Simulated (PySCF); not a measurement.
# C₂H₈FNSi: core binding energies at several levels of theory, part 3 of 3

PySCF 2.14.0. Atoms count from 0. Earlier steps stand in the parts before.

### Step 9. Core holes by ΔSCF: SCAN, X2C

Job settings and geometry (Å):

```
{"job": {"kind": "xps", "basis": "def2-TZVP"}, "charge": 0, "multiplicity": 1}
C     -0.828990    -1.308699    -0.345226
N     -0.060777    -0.135089    -0.005572
C     -0.839078     1.072680     0.124064
Si     1.649948    -0.119149    -0.081544
F      2.248338     0.145014    -1.577577
H     -1.610241    -1.503638     0.412587
H     -1.334736    -1.211810    -1.325264
H     -0.181356    -2.197134    -0.390646
H     -1.335647     1.359018    -0.823356
H     -1.629177     0.953292     0.888297
H     -0.201746     1.914127     0.434424
H      2.151222    -1.458660     0.323383
H      2.147812     1.001039     0.759333
```

Level: delta-SCF UKS SCAN, def2-TZVP on the ionised atom, pcseg-1 elsewhere, spin-free X2C.

Output:

```text
ground state, core basis on atom 0 (C), 131 functions
  cycle   1  E = -525.66713100  |g| = 6.05e-01
  cycle   2  E = -525.52500816  |g| = 1.07e+00
  cycle   3  E = -525.73920732  |g| = 8.50e-02
  cycle   4  E = -525.74044999  |g| = 3.87e-02
  cycle   5  E = -525.74076711  |g| = 1.34e-02
  cycle   6  E = -525.74080196  |g| = 5.56e-03
  cycle   7  E = -525.74080987  |g| = 8.36e-04
  cycle   8  E = -525.74080865  |g| = 2.38e-04
  E(ground) = -525.77593858 Eh
hole in C 1s of atom 0
  cycle   1  E = -514.46671450  |g| = 1.47e+00
  cycle   2  E = -513.80595914  |g| = 1.69e+00
  cycle   3  E = -514.94457668  |g| = 3.71e-01
  cycle   4  E = -515.00109591  |g| = 9.98e-02
  cycle   5  E = -515.00425344  |g| = 5.56e-02
  cycle   6  E = -515.00529356  |g| = 1.69e-02
  cycle   7  E = -515.00542189  |g| = 5.05e-03
  cycle   8  E = -515.00544392  |g| = 2.53e-03
  cycle   9  E = -515.00544938  |g| = 8.28e-04
  cycle  10  E = -515.00545183  |g| = 5.36e-04
  cycle  11  E = -515.00545151  |g| = 2.27e-04
  E(ion) = -515.03922986 Eh   <S^2> = 0.7694   hole on atom = 1.000   binding energy = 292.161 eV
ground state, core basis on atom 1 (N), 131 functions
  cycle   1  E = -525.75416014  |g| = 2.21e-02
  cycle   2  E = -525.75414338  |g| = 2.34e-02
  cycle   3  E = -525.75427380  |g| = 4.17e-03
  cycle   4  E = -525.75427751  |g| = 2.34e-03
  cycle   5  E = -525.75427751  |g| = 7.31e-04
  cycle   6  E = -525.75427583  |g| = 1.30e-04
  E(ground) = -525.78796258 Eh
hole in N 1s of atom 1
  cycle   1  E = -510.16694254  |g| = 1.82e+00
  cycle   2  E = -509.36442437  |g| = 2.02e+00
  cycle   3  E = -510.76243415  |g| = 5.12e-01
  cycle   4  E = -510.84188452  |g| = 2.41e-01
  cycle   5  E = -510.85847115  |g| = 8.59e-02
  cycle   6  E = -510.86103194  |g| = 5.59e-03
  cycle   7  E = -510.86104811  |g| = 3.27e-03
  cycle   8  E = -510.86105336  |g| = 1.18e-03
  cycle   9  E = -510.86105442  |g| = 2.57e-04
  E(ion) = -510.89378936 Eh   <S^2> = 0.7645   hole on atom = 1.000   binding energy = 405.291 eV
ground state, core basis on atom 3 (Si), 133 functions
  cycle   1  E = -525.77838486  |g| = 5.61e-02
  cycle   2  E = -525.77820890  |g| = 6.19e-02
  cycle   3  E = -525.77877817  |g| = 1.79e-02
  cycle   4  E = -525.77882357  |g| = 2.57e-03
  cycle   5  E = -525.77882616  |g| = 1.09e-03
  cycle   6  E = -525.77882739  |g| = 4.10e-04
  E(ground) = -525.77280933 Eh
hole in Si 1s of atom 3
  cycle   1  E = -456.80084379  |g| = 2.95e+00
  cycle   2  E = -456.70498556  |g| = 1.81e+00
  cycle   3  E = -457.32912929  |g| = 8.43e-01
  cycle   4  E = -457.68811677  |g| = 2.85e-01
  cycle   5  E = -457.71830104  |g| = 1.17e-01
  cycle   6  E = -457.72433491  |g| = 4.82e-02
  cycle   7  E = -457.72516802  |g| = 1.44e-02
  cycle   8  E = -457.72523480  |g| = 4.34e-03
  cycle   9  E = -457.72524473  |g| = 1.20e-03
  cycle  10  E = -457.72524548  |g| = 3.99e-04
  E(ion) = -457.72824668 Eh   <S^2> = 0.7521   hole on atom = 1.000   binding energy = 1851.587 eV
hole in Si 2p of atom 3
  cycle   1  E = -521.47927869  |g| = 1.18e+00
  cycle   2  E = -521.26042833  |g| = 1.11e+00
  cycle   3  E = -521.67983053  |g| = 4.59e-01
  cycle   4  E = -521.77786780  |g| = 1.46e-01
  cycle   5  E = -521.78672056  |g| = 5.49e-02
  cycle   6  E = -521.78761580  |g| = 3.34e-02
  cycle   7  E = -521.78803965  |g| = 5.73e-03
  cycle   8  E = -521.78805123  |g| = 1.91e-03
  cycle   9  E = -521.78805315  |g| = 5.33e-04
  cycle  10  E = -521.78805229  |g| = 2.29e-04
  E(ion) = -521.79545752 Eh   <S^2> = 0.7520   hole on atom = 1.003   binding energy = 108.229 eV
  2p3/2 = 107.991 eV   2p1/2 = 108.603 eV
ground state, core basis on atom 4 (F), 131 functions
  cycle   1  E = -525.78069652  |g| = 7.75e-02
  cycle   2  E = -525.77910895  |g| = 1.29e-01
  cycle   3  E = -525.78140507  |g| = 1.35e-02
  cycle   4  E = -525.78143189  |g| = 4.07e-03
  cycle   5  E = -525.78143684  |g| = 1.72e-03
  cycle   6  E = -525.78143998  |g| = 1.41e-04
  E(ground) = -525.81917407 Eh
hole in F 1s of atom 4
  cycle   1  E = -499.45681074  |g| = 2.46e+00
  cycle   2  E = -499.27487226  |g| = 1.91e+00
  cycle   3  E = -500.15747296  |g| = 6.08e-01
  cycle   4  E = -500.20208391  |g| = 4.96e-01
  cycle   5  E = -500.32222194  |g| = 6.61e-02
  cycle   6  E = -500.32431968  |g| = 1.32e-02
  cycle   7  E = -500.32439876  |g| = 4.54e-03
  cycle   8  E = -500.32441129  |g| = 1.66e-03
  cycle   9  E = -500.32441210  |g| = 4.19e-04
  E(ion) = -500.36881504 Eh   <S^2> = 0.7564   hole on atom = 1.000   binding energy = 692.540 eV
```

Wall time 50 s (1 thread of Arm Neoverse N1, shared host); peak memory 0.49 GiB.

Binding energies by hole, beside the orbital energy of the ground state; the difference holds orbital relaxation and, for a density functional, its self-interaction error:

```
       hole  stands for                  environment  ΔSCF (eV; 2p as the shell's mean)  −ε (eV)   ⟨S²⟩
  C1s on C0      C0, C2    methyl carbon bonded to N                             292.16    274.4  0.769
  N1s on N1          N1   nitrogen bonded to 2 C, Si                             405.29    386.0  0.764
Si1s on Si3         Si3  silicon bonded to F, N, 2 H                            1851.59   1795.2  0.752
Si2p on Si3         Si3  silicon bonded to F, N, 2 H                             108.19     97.0  0.752
  F1s on F4          F4        fluorine bonded to Si                             692.54    666.0  0.756
```

Each hole run stands for the others of its class of like atoms.

With the spin-orbit splitting: Si3 2p3/2 107.99, 2p1/2 108.60 eV. The table gives each 2p level as the mean over the whole 2p shell (two parts 2p3/2, one part 2p1/2), which differs a little from the single hole in the log.

### Step 10. Core holes by ΔSCF: SCAN, non-relativistic

Same as in step 9 but for these lines:

```diff
@@ -1,2 +1,2 @@
-{"job": {"kind": "xps", "basis": "def2-TZVP"}, "charge": 0, "multiplicity": 1}
+{"job": {"kind": "xps", "x2c": false}, "charge": 0, "multiplicity": 1}
 C     -0.828990    -1.308699    -0.345226
```

Level: delta-SCF UKS SCAN, pcX-2 on the ionised atom, pcseg-1 elsewhere, non-relativistic.

Output:

```text
ground state, core basis on atom 0 (C), 145 functions
  cycle   1  E = -524.97855751  |g| = 6.02e-01
  cycle   2  E = -524.84206723  |g| = 1.05e+00
  cycle   3  E = -525.04931613  |g| = 8.56e-02
  cycle   4  E = -525.05050468  |g| = 4.10e-02
  cycle   5  E = -525.05085740  |g| = 1.37e-02
  cycle   6  E = -525.05089270  |g| = 5.72e-03
  cycle   7  E = -525.05090056  |g| = 8.30e-04
  cycle   8  E = -525.05089891  |g| = 2.29e-04
  E(ground) = -525.08576500 Eh
hole in C 1s of atom 0
  cycle   1  E = -513.77861372  |g| = 1.50e+00
  cycle   2  E = -513.05653842  |g| = 1.85e+00
  cycle   3  E = -514.28940776  |g| = 3.27e-01
  cycle   4  E = -514.32838560  |g| = 1.05e-01
  cycle   5  E = -514.33158229  |g| = 6.06e-02
  cycle   6  E = -514.33278874  |g| = 1.74e-02
  cycle   7  E = -514.33290700  |g| = 7.04e-03
  cycle   8  E = -514.33293749  |g| = 2.52e-03
  cycle   9  E = -514.33294277  |g| = 1.26e-03
  cycle  10  E = -514.33294460  |g| = 7.02e-04
  cycle  11  E = -514.33294423  |g| = 2.12e-04
  E(ion) = -514.36677029 Eh   <S^2> = 0.7710   hole on atom = 1.000   binding energy = 291.679 eV
ground state, core basis on atom 1 (N), 145 functions
  cycle   1  E = -525.06563046  |g| = 4.93e-02
  cycle   2  E = -525.06558801  |g| = 2.74e-02
  cycle   3  E = -525.06565497  |g| = 2.10e-02
  cycle   4  E = -525.06573628  |g| = 5.50e-03
  cycle   5  E = -525.06574569  |g| = 8.30e-04
  cycle   6  E = -525.06574825  |g| = 2.06e-04
  E(ground) = -525.09922907 Eh
hole in N 1s of atom 1
  cycle   1  E = -509.48615452  |g| = 1.87e+00
  cycle   2  E = -508.64180913  |g| = 2.22e+00
  cycle   3  E = -510.13252612  |g| = 4.43e-01
  cycle   4  E = -510.18045834  |g| = 2.48e-01
  cycle   5  E = -510.19843322  |g| = 8.42e-02
  cycle   6  E = -510.20083186  |g| = 7.62e-03
  cycle   7  E = -510.20085610  |g| = 3.99e-03
  cycle   8  E = -510.20086384  |g| = 1.28e-03
  cycle   9  E = -510.20086479  |g| = 3.26e-04
  E(ion) = -510.23357865 Eh   <S^2> = 0.7655   hole on atom = 1.000   binding energy = 404.515 eV
ground state, core basis on atom 3 (Si), 156 functions
  cycle   1  E = -525.09979918  |g| = 3.81e-02
  cycle   2  E = -525.09986018  |g| = 2.88e-02
  cycle   3  E = -525.10001762  |g| = 6.54e-03
  cycle   4  E = -525.10002306  |g| = 3.86e-03
  cycle   5  E = -525.10002535  |g| = 6.82e-04
  cycle   6  E = -525.10002485  |g| = 1.92e-04
  E(ground) = -525.09470329 Eh
hole in Si 1s of atom 3
  cycle   1  E = -456.31053799  |g| = 4.32e+00
  cycle   2  E = -456.22426288  |g| = 2.22e+00
  cycle   3  E = -456.85077472  |g| = 9.73e-01
  cycle   4  E = -457.26820037  |g| = 4.23e-01
  cycle   5  E = -457.33712197  |g| = 1.55e-01
  cycle   6  E = -457.34713657  |g| = 6.85e-02
  cycle   7  E = -457.34853093  |g| = 3.14e-02
  cycle   8  E = -457.34886645  |g| = 6.61e-03
  cycle   9  E = -457.34888618  |g| = 1.97e-03
  cycle  10  E = -457.34888756  |g| = 5.48e-04
  cycle  11  E = -457.34888817  |g| = 2.56e-04
  E(ion) = -457.35152126 Eh   <S^2> = 0.7525   hole on atom = 1.000   binding energy = 1843.386 eV
hole in Si 2p of atom 3
  cycle   1  E = -520.80480400  |g| = 1.23e+00
  cycle   2  E = -520.57919118  |g| = 1.19e+00
  cycle   3  E = -521.01881734  |g| = 4.45e-01
  cycle   4  E = -521.10730394  |g| = 1.55e-01
  cycle   5  E = -521.11659243  |g| = 6.26e-02
  cycle   6  E = -521.11781370  |g| = 3.58e-02
  cycle   7  E = -521.11828049  |g| = 7.26e-03
  cycle   8  E = -521.11829693  |g| = 2.70e-03
  cycle   9  E = -521.11830137  |g| = 5.51e-04
  cycle  10  E = -521.11830018  |g| = 2.46e-04
  E(ion) = -521.12514928 Eh   <S^2> = 0.7522   hole on atom = 1.003   binding energy = 108.017 eV
  2p3/2 = 107.781 eV   2p1/2 = 108.399 eV
ground state, core basis on atom 4 (F), 145 functions
  cycle   1  E = -525.09164759  |g| = 7.27e-02
  cycle   2  E = -525.09098341  |g| = 8.66e-02
  cycle   3  E = -525.09195688  |g| = 2.74e-02
  cycle   4  E = -525.09205338  |g| = 5.45e-03
  cycle   5  E = -525.09206120  |g| = 1.39e-03
  cycle   6  E = -525.09206353  |g| = 2.75e-04
  E(ground) = -525.13016006 Eh
hole in F 1s of atom 4
  cycle   1  E = -498.79393385  |g| = 2.58e+00
  cycle   2  E = -498.58108500  |g| = 2.19e+00
  cycle   3  E = -499.54616869  |g| = 5.62e-01
  cycle   4  E = -499.53189444  |g| = 5.54e-01
  cycle   5  E = -499.68478840  |g| = 5.93e-02
  cycle   6  E = -499.68656259  |g| = 1.45e-02
  cycle   7  E = -499.68666416  |g| = 4.58e-03
  cycle   8  E = -499.68667625  |g| = 1.77e-03
  cycle   9  E = -499.68667929  |g| = 4.57e-04
  E(ion) = -499.73110938 Eh   <S^2> = 0.7572   hole on atom = 1.000   binding energy = 691.143 eV
```

It took 53 s on 1 thread of Arm Neoverse N1, shared host; peak memory 0.55 GiB.

The holes in one table. −ε is the ground-state orbital energy:

```
       hole  stands for                  environment  ΔSCF (eV; 2p as the shell's mean)  −ε (eV)   ⟨S²⟩
  C1s on C0      C0, C2    methyl carbon bonded to N                             291.68    274.4  0.771
  N1s on N1          N1   nitrogen bonded to 2 C, Si                             404.51    385.8  0.765
Si1s on Si3         Si3  silicon bonded to F, N, 2 H                            1843.39   1790.1  0.752
Si2p on Si3         Si3  silicon bonded to F, N, 2 H                             107.99     97.0  0.752
  F1s on F4          F4        fluorine bonded to Si                             691.14    665.3  0.757
```

Each hole run stands for the others of its class of like atoms.

With the spin-orbit splitting: Si3 2p3/2 107.78, 2p1/2 108.40 eV. The table gives each 2p level as the mean over the whole 2p shell (two parts 2p3/2, one part 2p1/2), which differs a little from the single hole in the log.

### Step 11. What came out

What follows sums up all 3 parts.

```
                                           quantity                 value
               rotational constants (main isotopes)  6.26, 2.52, 2.22 GHz
                   C1s binding energies, SCAN/pcX-2          C0 291.78 eV
                   N1s binding energies, SCAN/pcX-2          N1 404.72 eV
                  Si1s binding energies, SCAN/pcX-2        Si3 1847.73 eV
                  Si2p binding energies, SCAN/pcX-2         Si3 107.94 eV
                   F1s binding energies, SCAN/pcX-2          F4 691.78 eV
                  C1s binding energies, B3LYP/pcX-2          C0 291.87 eV
                  N1s binding energies, B3LYP/pcX-2          N1 404.62 eV
                 Si1s binding energies, B3LYP/pcX-2        Si3 1846.49 eV
                 Si2p binding energies, B3LYP/pcX-2         Si3 107.99 eV
                  F1s binding energies, B3LYP/pcX-2          F4 691.49 eV
                   C1s binding energies, PBE0/pcX-2          C0 291.29 eV
                   N1s binding energies, PBE0/pcX-2          N1 404.25 eV
                  Si1s binding energies, PBE0/pcX-2        Si3 1845.61 eV
                  Si2p binding energies, PBE0/pcX-2         Si3 107.63 eV
                   F1s binding energies, PBE0/pcX-2          F4 690.85 eV
                    C1s binding energies, PBE/pcX-2          C0 290.88 eV
                    N1s binding energies, PBE/pcX-2          N1 403.94 eV
                   Si1s binding energies, PBE/pcX-2        Si3 1844.32 eV
                   Si2p binding energies, PBE/pcX-2         Si3 107.18 eV
                    F1s binding energies, PBE/pcX-2          F4 690.58 eV
                     C1s binding energies, HF/pcX-2          C0 291.72 eV
                     N1s binding energies, HF/pcX-2          N1 404.14 eV
                    Si1s binding energies, HF/pcX-2        Si3 1849.01 eV
                    Si2p binding energies, HF/pcX-2         Si3 107.70 eV
                     F1s binding energies, HF/pcX-2          F4 691.05 eV
                   C1s binding energies, SCAN/pcX-1          C0 291.79 eV
                   N1s binding energies, SCAN/pcX-1          N1 404.76 eV
                  Si1s binding energies, SCAN/pcX-1        Si3 1847.91 eV
                  Si2p binding energies, SCAN/pcX-1         Si3 108.22 eV
                   F1s binding energies, SCAN/pcX-1          F4 691.99 eV
               C1s binding energies, SCAN/def2-TZVP          C0 292.16 eV
               N1s binding energies, SCAN/def2-TZVP          N1 405.29 eV
              Si1s binding energies, SCAN/def2-TZVP        Si3 1851.59 eV
              Si2p binding energies, SCAN/def2-TZVP         Si3 108.19 eV
               F1s binding energies, SCAN/def2-TZVP          F4 692.54 eV
 C1s binding energies, SCAN/pcX-2, non-relativistic          C0 291.68 eV
 N1s binding energies, SCAN/pcX-2, non-relativistic          N1 404.51 eV
Si1s binding energies, SCAN/pcX-2, non-relativistic        Si3 1843.39 eV
Si2p binding energies, SCAN/pcX-2, non-relativistic         Si3 107.99 eV
 F1s binding energies, SCAN/pcX-2, non-relativistic          F4 691.14 eV
```

Single values in the summary come from the first run of each kind that ended normally (SCAN/pcX-2), which need not be the best level. The optimisation took 23 steps and gained 0.362 eV; among the close pairs (by a distance rule), Si3–H11 changed most, from 1.439 to 1.486 Å.
